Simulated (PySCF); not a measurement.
# C₇H₁₀O: a tour of settings, part 2 of 3

PySCF 2.14.0. Atoms count from 0.

### Step 4. Spin-spin couplings: KT3/6-311G**

The job: settings as JSON, then the geometry in Å.

```
{"job": {"kind": "j", "xc": "KT3", "basis": "6-311G**"}, "charge": 0, "multiplicity": 1}
C      2.921801     0.582938     0.286988
C      1.955651    -0.311824     0.211902
C      0.943702    -0.381289    -0.894748
C     -0.435165    -0.200594    -0.349134
C     -1.431754    -1.068458    -0.262965
C     -2.616732    -0.424894     0.384945
O     -2.218596     0.910777     0.661534
C     -0.875204     1.106098     0.251185
H      3.624421     0.595283     1.102705
H      3.057470     1.339106    -0.469272
H      1.837880    -1.061164     0.983767
H      1.006730    -1.356736    -1.384088
H      1.152206     0.397881    -1.632077
H     -1.449062    -2.090114    -0.592788
H     -3.497006    -0.415324    -0.273374
H     -2.899054    -0.926072     1.322318
H     -0.256426     1.381686     1.117595
H     -0.829621     1.929018    -0.476151
```

Level: KT3/6-311G** indirect spin-spin coupling, non-relativistic, gas phase.

Standard output:

```text
coarse grid: 14888 points
cycle   1  E = -353.4370541206  dE =  9.276e-01  |g| = 7.812e-01  |ddm| = 3.462e+00
cycle   2  E = -353.1992950763  dE =  2.378e-01  |g| = 1.321e+00  |ddm| = 2.124e+00
cycle   3  E = -353.5664136256  dE = -3.671e-01  |g| = 1.969e-01  |ddm| = 1.568e+00
cycle   4  E = -353.5742253539  dE = -7.812e-03  |g| = 5.791e-02  |ddm| = 2.015e-01
cycle   5  E = -353.5749938864  dE = -7.685e-04  |g| = 1.475e-02  |ddm| = 6.588e-02
cycle   6  E = -353.5750188436  dE = -2.496e-05  |g| = 1.034e-02  |ddm| = 1.993e-02
cycle   7  E = -353.5750478088  dE = -2.897e-05  |g| = 1.652e-03  |ddm| = 8.883e-03
cycle   8  E = -353.5750484018  dE = -5.931e-07  |g| = 6.271e-04  |ddm| = 1.833e-03
final grid: 143384 points
cycle   9  E = -353.5363937205  dE = -4.208e-04  |g| = 1.638e-02  |ddm| = 6.811e-02
cycle  10  E = -353.5363183048  dE =  7.542e-05  |g| = 2.470e-02  |ddm| = 2.993e-02
cycle  11  E = -353.5364314423  dE = -1.131e-04  |g| = 4.178e-03  |ddm| = 2.188e-02
cycle  12  E = -353.5364341789  dE = -2.737e-06  |g| = 1.696e-03  |ddm| = 4.021e-03
cycle  13  E = -353.5364348547  dE = -6.758e-07  |g| = 6.223e-04  |ddm| = 1.670e-03
cycle  14  E = -353.5364349573  dE = -1.026e-07  |g| = 1.070e-04  |ddm| = 5.715e-04
cycle  15  E = -353.5364349601  dE = -2.804e-09  |g| = 2.822e-05  |ddm| = 1.227e-04
cycle  16  E = -353.5364349602  dE = -1.770e-10  |g| = 1.009e-05  |ddm| = 3.001e-05
converged SCF energy = -353.5364349602

Indirect spin-spin couplings (Hz)
  i      j    bonds     total        FC       PSO       DSO        SD
  0 C    1 C    1     71.502    79.443    -8.092     0.152         -
  0 C    2 C    2      0.340     0.703    -0.327    -0.036         -
  0 C    3 C    3      2.841     2.809     0.058    -0.027         -
  0 C    4 C    4      0.238     0.236     0.060    -0.058         -
  0 C    8 H    1    158.075   156.885     0.594     0.596         -
  0 C    9 H    1    155.161   153.961     0.561     0.639         -
  0 C   10 H    2      2.113     3.736    -1.089    -0.535         -
  0 C   11 H    3      5.822     5.997     0.209    -0.384         -
  0 C   12 H    3      6.795     7.102    -0.350     0.043         -
  0 C   16 H    5      0.325     0.280    -0.131     0.176         -
  1 C    2 C    1     33.096    33.975    -1.109     0.231         -
  1 C    3 C    2     -4.287    -4.100    -0.262     0.075         -
  1 C    4 C    3      2.121     2.086     0.055    -0.020         -
  1 C    5 C    4     -1.017    -1.016     0.034    -0.036         -
  1 C    7 C    3      0.624     0.620    -0.041     0.045         -
  1 C    8 H    2     -0.524     1.188    -1.182    -0.530         -
  1 C    9 H    2     -2.195    -0.387    -1.302    -0.506         -
  1 C   10 H    1    156.171   155.084     0.196     0.891         -
  1 C   11 H    2     -7.519    -7.469     0.020    -0.071         -
  1 C   12 H    2     -6.101    -5.834    -0.173    -0.094         -
  1 C   13 H    4     -1.881    -1.856     0.074    -0.099         -
  1 C   14 H    5      1.898     1.932     0.201    -0.235         -
  1 C   15 H    5      2.702     2.713     0.093    -0.104         -
  1 C   16 H    4     -1.081    -1.218    -0.195     0.332         -
  1 C   17 H    4     -1.052    -1.048     0.057    -0.061         -
  2 C    3 C    1     37.242    38.096    -1.138     0.283         -
  2 C    4 C    2      2.352     2.642    -0.274    -0.016         -
  2 C    5 C    3      4.620     4.648     0.036    -0.064         -
  2 C    6 O    3      0.649     0.547     0.065     0.038         -
  2 C    7 C    2      5.567     5.709    -0.171     0.029         -
  2 C    8 H    3     13.280    13.450     0.287    -0.457         -
  2 C    9 H    3      8.165     8.300    -0.165     0.031         -
  2 C   10 H    2      4.952     5.111     0.012    -0.171         -
  2 C   11 H    1    130.108   128.392     0.767     0.949         -
  2 C   12 H    1    129.654   127.963     0.716     0.975         -
  2 C   13 H    3      3.543     3.638    -0.063    -0.033         -
  2 C   14 H    4     -1.567    -1.514     0.219    -0.273         -
  2 C   15 H    4     -1.562    -1.509     0.222    -0.275         -
  2 C   16 H    3      0.719     0.742    -0.044     0.021         -
  2 C   17 H    3      0.832     0.837    -0.038     0.033         -
  3 C    4 C    1     74.171    81.376    -7.481     0.276         -
  3 C    5 C    2      4.169     4.306    -0.163     0.027         -
  3 C    6 O    2      2.554     2.209     0.357    -0.012         -
  3 C    7 C    1     32.737    34.112    -1.680     0.305         -
  3 C    8 H    4     -1.683    -1.655     0.179    -0.206         -
  3 C    9 H    4     -1.782    -1.751     0.035    -0.066         -
  3 C   10 H    3      2.327     2.254    -0.103     0.177         -
  3 C   11 H    2     -7.011    -6.808    -0.254     0.051         -
  3 C   12 H    2     -7.197    -7.201    -0.072     0.076         -
  3 C   13 H    2      4.065     5.512    -1.050    -0.397         -
  3 C   14 H    3      4.240     4.447     0.123    -0.330         -
  3 C   15 H    3      4.434     4.641     0.117    -0.324         -
  3 C   16 H    2     -4.559    -4.486    -0.135     0.062         -
  3 C   17 H    2     -3.906    -3.816    -0.130     0.039         -
  4 C    5 C    1     32.897    34.206    -1.569     0.259         -
  4 C    6 O    2      1.999     1.632     0.369    -0.002         -
  4 C    7 C    2      6.899     7.016    -0.136     0.019         -
  4 C    8 H    5      0.369     0.404     0.177    -0.212         -
  4 C    9 H    5      0.176     0.202     0.187    -0.213         -
  4 C   10 H    4     -0.240    -0.227    -0.061     0.049         -
  4 C   11 H    3      4.306     4.576    -0.385     0.116         -
  4 C   12 H    3      4.896     4.987     0.237    -0.327         -
  4 C   13 H    1    166.360   165.101     0.293     0.967         -
  4 C   14 H    2     -4.101    -3.964    -0.049    -0.087         -
  4 C   15 H    2     -4.201    -4.070    -0.048    -0.083         -
  4 C   16 H    3      3.517     3.726     0.143    -0.353         -
  4 C   17 H    3      3.596     3.810     0.161    -0.375         -
  5 C    6 O    1     29.859    30.378    -0.383    -0.136         -
  5 C    7 C    2      0.090     0.496    -0.390    -0.015         -
  5 C   11 H    4     -0.668    -0.635     0.197    -0.231         -
  5 C   12 H    4     -1.222    -1.162     0.214    -0.273         -
  5 C   13 H    2     12.604    12.816     0.024    -0.236         -
  5 C   14 H    1    146.265   145.234     0.023     1.008         -
  5 C   15 H    1    145.753   144.717     0.025     1.011         -
  5 C   16 H    3      0.796     0.975     0.229    -0.408         -
  5 C   17 H    3      1.371     1.554     0.253    -0.435         -
  6 O    7 C    1     30.025    30.455    -0.289    -0.141         -
  6 O   11 H    4      0.212     0.170    -0.140     0.182         -
  6 O   13 H    3     -0.866    -0.943    -0.219     0.296         -
  6 O   14 H    2     -9.092    -8.608    -0.561     0.077         -
  6 O   15 H    2     -8.783    -8.304    -0.557     0.078         -
  6 O   16 H    2     -8.852    -8.418    -0.495     0.062         -
  6 O   17 H    2     -9.281    -8.808    -0.538     0.064         -
  7 C   11 H    3      7.098     7.166     0.289    -0.357         -
  7 C   12 H    3      2.006     1.972    -0.101     0.134         -
  7 C   13 H    3      8.686     8.833     0.373    -0.520         -
  7 C   14 H    3      0.814     0.989     0.258    -0.433         -
  7 C   15 H    3      0.400     0.571     0.244    -0.415         -
  7 C   16 H    1    147.425   146.397    -0.080     1.108         -
  7 C   17 H    1    145.528   144.478    -0.043     1.093         -
  8 H    9 H    2     -2.324    -2.065     3.234    -3.493         -
  8 H   10 H    3     10.759    11.208     0.204    -0.652         -
  8 H   11 H    4     -3.338    -3.034     1.306    -1.610         -
  8 H   12 H    4     -0.693    -0.321     1.262    -1.634         -
  8 H   13 H    6     -0.160    -0.016     0.655    -0.798         -
  8 H   17 H    6     -0.167    -0.052     0.533    -0.648         -
  9 H   10 H    3     17.758    18.757     2.281    -3.280         -
  9 H   11 H    4     -3.581    -3.348     0.895    -1.128         -
  9 H   12 H    4     -0.494    -0.726    -1.446     1.678         -
  9 H   15 H    7     -0.172    -0.038     0.592    -0.726         -
 10 H   11 H    3      4.229     4.269     0.378    -0.418         -
 10 H   12 H    3     10.679    11.187     2.273    -2.781         -
 10 H   14 H    6     -0.309    -0.165     0.735    -0.879         -
 10 H   15 H    6     -0.182    -0.170    -0.011    -0.001         -
 10 H   16 H    5      0.250     0.146    -0.489     0.594         -
 11 H   12 H    2    -14.729   -14.615     1.935    -2.048         -
 11 H   13 H    4     -0.470    -0.622    -1.030     1.182         -
 11 H   15 H    5      0.379     0.533     0.776    -0.930         -
 11 H   16 H    4     -1.286    -1.038     1.290    -1.538         -
 11 H   17 H    4     -0.870    -0.659     1.108    -1.319         -
 12 H   13 H    4     -2.636    -2.410     0.989    -1.214         -
 12 H   14 H    5      3.638     3.799     0.704    -0.865         -
 12 H   15 H    5      1.846     2.077     1.109    -1.340         -
 12 H   16 H    4     -1.223    -1.169     0.274    -0.327         -
 12 H   17 H    4     -1.348    -1.567    -1.048     1.266         -
 13 H   14 H    3      2.201     2.322     0.673    -0.794         -
 13 H   15 H    3      2.188     2.312     0.685    -0.809         -
 13 H   16 H    4     -3.722    -3.349     1.530    -1.903         -
 13 H   17 H    4     -3.533    -3.155     1.555    -1.934         -
 14 H   15 H    2    -15.276   -15.085     1.860    -2.050         -
 14 H   16 H    4      9.243     9.652     1.888    -2.298         -
 14 H   17 H    4      4.825     5.094     0.856    -1.125         -
 15 H   16 H    4      5.618     5.867     0.749    -0.998         -
 15 H   17 H    4      8.976     9.390     1.904    -2.318         -
 16 H   17 H    2    -14.596   -14.460     1.620    -1.756         -
```

It took 52 s on 1 thread of Intel Xeon at 2.60GHz, shared host; peak memory 0.77 GiB.

The basis is not made for couplings: without tight functions at the nuclei these values are rough.

In short: J(C4,H13) 166.4 Hz, J(C0,H8) 158.1 Hz, J(C1,H10) 156.2 Hz (means over like pairs).

### Step 5. Ultraviolet spectrum: revPBE/def2-SVPD

Same as in step 4 but for these lines:

```diff
@@ -1,2 +1,2 @@
-{"job": {"kind": "j", "xc": "KT3", "basis": "6-311G**"}, "charge": 0, "multiplicity": 1}
+{"job": {"kind": "uv", "xc": "revPBE", "basis": "def2-SVPD", "nstates": 25, "ntriplets": 0, "tda": false}, "charge": 0, "multiplicity": 1}
 C      2.921801     0.582938     0.286988
```

Level: TDDFT revPBE/def2-SVPD, vertical, gas phase, core orbitals frozen in the response.

Standard output:

```text
coarse grid: 14888 points
cycle   1  E = -347.4044508957  dE =  8.389e-01  |g| = 6.831e-01  |ddm| = 9.136e+00
cycle   2  E = -347.1751395457  dE =  2.293e-01  |g| = 1.246e+00  |ddm| = 3.774e+00
cycle   3  E = -347.5115175109  dE = -3.364e-01  |g| = 2.017e-01  |ddm| = 2.258e+00
cycle   4  E = -347.5196104072  dE = -8.093e-03  |g| = 5.631e-02  |ddm| = 4.804e-01
cycle   5  E = -347.5203519663  dE = -7.416e-04  |g| = 1.266e-02  |ddm| = 1.518e-01
cycle   6  E = -347.5203733625  dE = -2.140e-05  |g| = 8.066e-03  |ddm| = 4.741e-02
cycle   7  E = -347.5203905828  dE = -1.722e-05  |g| = 1.661e-03  |ddm| = 1.820e-02
cycle   8  E = -347.5203912130  dE = -6.302e-07  |g| = 6.028e-04  |ddm| = 4.755e-03
final grid: 143384 points
cycle   9  E = -347.5900289384  dE = -3.725e-05  |g| = 2.015e-02  |ddm| = 3.409e-01
cycle  10  E = -347.5898112828  dE =  2.177e-04  |g| = 3.895e-02  |ddm| = 8.192e-02
cycle  11  E = -347.5901100798  dE = -2.988e-04  |g| = 4.223e-03  |ddm| = 5.223e-02
cycle  12  E = -347.5901143186  dE = -4.239e-06  |g| = 7.503e-04  |ddm| = 8.159e-03
cycle  13  E = -347.5901144073  dE = -8.872e-08  |g| = 4.712e-04  |ddm| = 2.157e-03
cycle  14  E = -347.5901144679  dE = -6.060e-08  |g| = 5.431e-05  |ddm| = 1.023e-03
cycle  15  E = -347.5901144684  dE = -5.119e-10  |g| = 2.932e-05  |ddm| = 2.496e-04
converged SCF energy = -347.5901144684

Static polarisability (au): isotropic 88.550, principal 69.169 76.714 119.768

Singlet excitations
state   eV       nm        f      main configurations
  1   4.3356    286.0   0.01164   H->L 0.96
  2   5.2008    238.4   0.00972   H->L+1 0.82, H-1->L 0.12
  3   5.4900    225.8   0.00618   H->L+2 0.99
  4   5.6885    218.0   0.09060   H-1->L 0.48, H-2->L 0.18, H-1->L+1 0.11
  5   5.8777    210.9   0.00163   H->L+3 0.93
  6   5.9213    209.4   0.05877   H-2->L 0.41, H-1->L+1 0.18, H-1->L 0.18
  7   6.0864    203.7   0.00997   H->L+4 0.99
  8   6.2251    199.2   0.00050   H->L+5 0.99
  9   6.5072    190.5   0.00063   H-3->L 0.94
 10   6.5251    190.0   0.00853   H-1->L+2 0.94
 11   6.5470    189.4   0.00485   H->L+6 0.93
 12   6.8004    182.3   0.00070   H-2->L+2 0.73, H-1->L+3 0.14
 13   6.8682    180.5   0.01857   H-1->L+3 0.65, H-2->L+2 0.24
 14   6.9763    177.7   0.00744   H->L+7 0.95
 15   7.0622    175.6   0.01029   H->L+8 0.67, H-1->L+4 0.15
 16   7.0793    175.1   0.04804   H-1->L+4 0.36, H->L+8 0.30
 17   7.1082    174.4   0.12334   H-2->L+3 0.30, H-1->L+4 0.26, H-2->L+1 0.23
 18   7.1696    172.9   0.01157   H->L+9 0.97
 19   7.2240    171.6   0.01160   H-1->L+5 0.48, H-2->L+3 0.32, H-1->L+4 0.08
 20   7.2907    170.1   0.06777   H-3->L+1 0.33, H-2->L+3 0.20, H-2->L+1 0.09
 21   7.3692    168.2   0.02688   H->L+10 0.34, H-1->L+5 0.22
 22   7.3859    167.9   0.04212   H->L+10 0.58, H-2->L+4 0.14, H-3->L+1 0.10
 23   7.4305    166.9   0.03850   H-2->L+4 0.38, H-3->L+1 0.18
 24   7.4717    165.9   0.05218   H-2->L+4 0.27, H-3->L+1 0.22, H-4->L 0.20
 25   7.5627    163.9   0.00102   H-1->L+6 0.65, H-2->L+5 0.28
```

It took 69 s on 1 thread of Intel Xeon at 2.60GHz, shared host; peak memory 0.85 GiB.

This run: HOMO -5.30 eV, LUMO -1.07 eV; lowest singlet 4.34 eV.

(Part 2 of 3 ends here.)
